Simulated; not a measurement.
C₂H₂BF, SMILES C#CBF, harmonic frequencies at the relaxed geometry

Computed with an electronic-structure code through its Python package.

Run as a notebook:

```python
import dft as az
from ase import Atoms
from ase.thermochemistry import IdealGasThermo
import numpy as np
```

```python
geometry_ang = [
    ("C", [0.0138, 0.9709, -1.2393]),
    ("C", [-0.0226, 0.2715, -0.3019]),
    ("B", [-0.0315, -0.6676, 0.8939]),
    ("F", [0.0893, -2.0886, 0.7036]),
    ("H", [-0.0466, 1.6597, -2.103]),
    ("H", [0.0397, -0.2099, 2.0005]),
]
molecule = az.Crystal.molecule()
for symbol, xyz in geometry_ang:
    molecule = molecule.atom(symbol, xyz)
```

```python
calculation = molecule.calculation().basis(gaussian="cc-pVDZ").functional("b3lyp")
symbols = [site.symbol for site in molecule.cartesian_sites]
start = np.array([site.position_ang for site in molecule.cartesian_sites], dtype=float)
report = calculation.relax(force_tolerance=0.003).run(threads=1, backend="cpu").report
end = np.array(report["positions_ang"])
```

    

```python
print("bond        before    after (A)")
for i, j in [(0, 1), (0, 4), (1, 2), (2, 3), (2, 5)]:
    d0, d1 = (np.linalg.norm(xyz[i] - xyz[j]) for xyz in (start, end))
    print(f"{symbols[i]}{i}-{symbols[j]}{j}".ljust(10), f"{d0:8.4f} {d1:8.4f}")
for i, j, k in [(1, 0, 4), (0, 1, 2), (1, 2, 3), (1, 2, 5), (3, 2, 5)]:
    u, v = end[i] - end[j], end[k] - end[j]
    print(f"angle {symbols[i]}{i}-{symbols[j]}{j}-{symbols[k]}{k}: {np.degrees(np.arccos(np.clip(u @ v / np.linalg.norm(u) / np.linalg.norm(v), -1, 1))):.2f} deg")

minimum = az.Crystal.molecule()
for symbol, xyz in zip(symbols, end):
    minimum = minimum.atom(symbol, xyz.tolist())
vibrating = (
    minimum.calculation()
    .basis(gaussian="cc-pVDZ")
    .functional("b3lyp")
    .phonons(temperatures=(298.15, 498.15, 100))
)
vib = vibrating.run(threads=1, backend="cpu").report["vibrations"]
sums = vib["harmonic_sums"]
modes = [m["omega_inv_cm"] for m in sums["modes_at_gamma"] if m["rigid_motion"] == "no"]
for number, w in enumerate(modes, start=1):
    print(f"mode {number:2d} {w:9.1f} 1/cm {w / 8065.544 * 1000:8.2f} meV")
print("imaginary modes:", sum(w < 0 for w in modes), " zero-point energy:", round(sums["zero_point_energy_ev"], 4), "eV")
gas = IdealGasThermo(vib_energies=[w / 8065.544 for w in modes if w > 0], geometry="linear" if len(modes) == 3 * len(symbols) - 5 else "nonlinear",
                     atoms=Atoms(symbols, positions=end), symmetrynumber=1, spin=0.0)
print(f"H(298 K) - E = {gas.get_enthalpy(298.15, verbose=False):.4f} eV")
print(f"S(298 K, 1 bar) = {96485.33 * gas.get_entropy(298.15, 1e5, verbose=False):.1f} J/(mol K) with symmetry number 1")
```

    bond        before    after (A)
    C0-C1        1.1701   1.2192
    C0-H4        1.1064   1.0740
    C1-B2        1.5205   1.5231
    B2-F3        1.4388   1.3364
    B2-H5        1.1996   1.2033
    angle C1-C0-H4: 179.19 deg
    angle C0-C1-B2: 176.74 deg
    angle C1-B2-F3: 119.72 deg
    angle C1-B2-H5: 122.25 deg
    angle F3-B2-H5: 118.04 deg
    mode  1     193.3 1/cm    23.97 meV
    mode  2     250.8 1/cm    31.09 meV
    mode  3     520.6 1/cm    64.54 meV
    mode  4     678.3 1/cm    84.09 meV
    mode  5     768.6 1/cm    95.29 meV
    mode  6     895.2 1/cm   110.99 meV
    mode  7     906.2 1/cm   112.36 meV
    mode  8    1100.5 1/cm   136.44 meV
    mode  9    1328.1 1/cm   164.66 meV
    mode 10    2178.5 1/cm   270.10 meV
    mode 11    2651.6 1/cm   328.76 meV
    mode 12    3464.1 1/cm   429.49 meV
    imaginary modes: 0  zero-point energy: 0.9259 eV
    H(298 K) - E = 1.0727 eV
    S(298 K, 1 bar) = 279.9 J/(mol K) with symmetry number 1

The frequencies are harmonic and unscaled, in a modest basis. The result belongs to the one conformer reached from this start, and soft torsions count as harmonic oscillators. b3lyp holds the VWN-RPA fit, as in Gaussian; the form of ORCA and Turbomole is b3lyp5. The entropy takes a symmetry number of 1; a symmetric molecule's is lower by R ln(sigma). Wall time of the script: 36 s on 1 thread of Intel(R) Xeon(R) 6975P-C (Granite Rapids) (shared host), peak memory 0.26 GiB.

(Lines on the test bed's own set-up are left out of the output.)
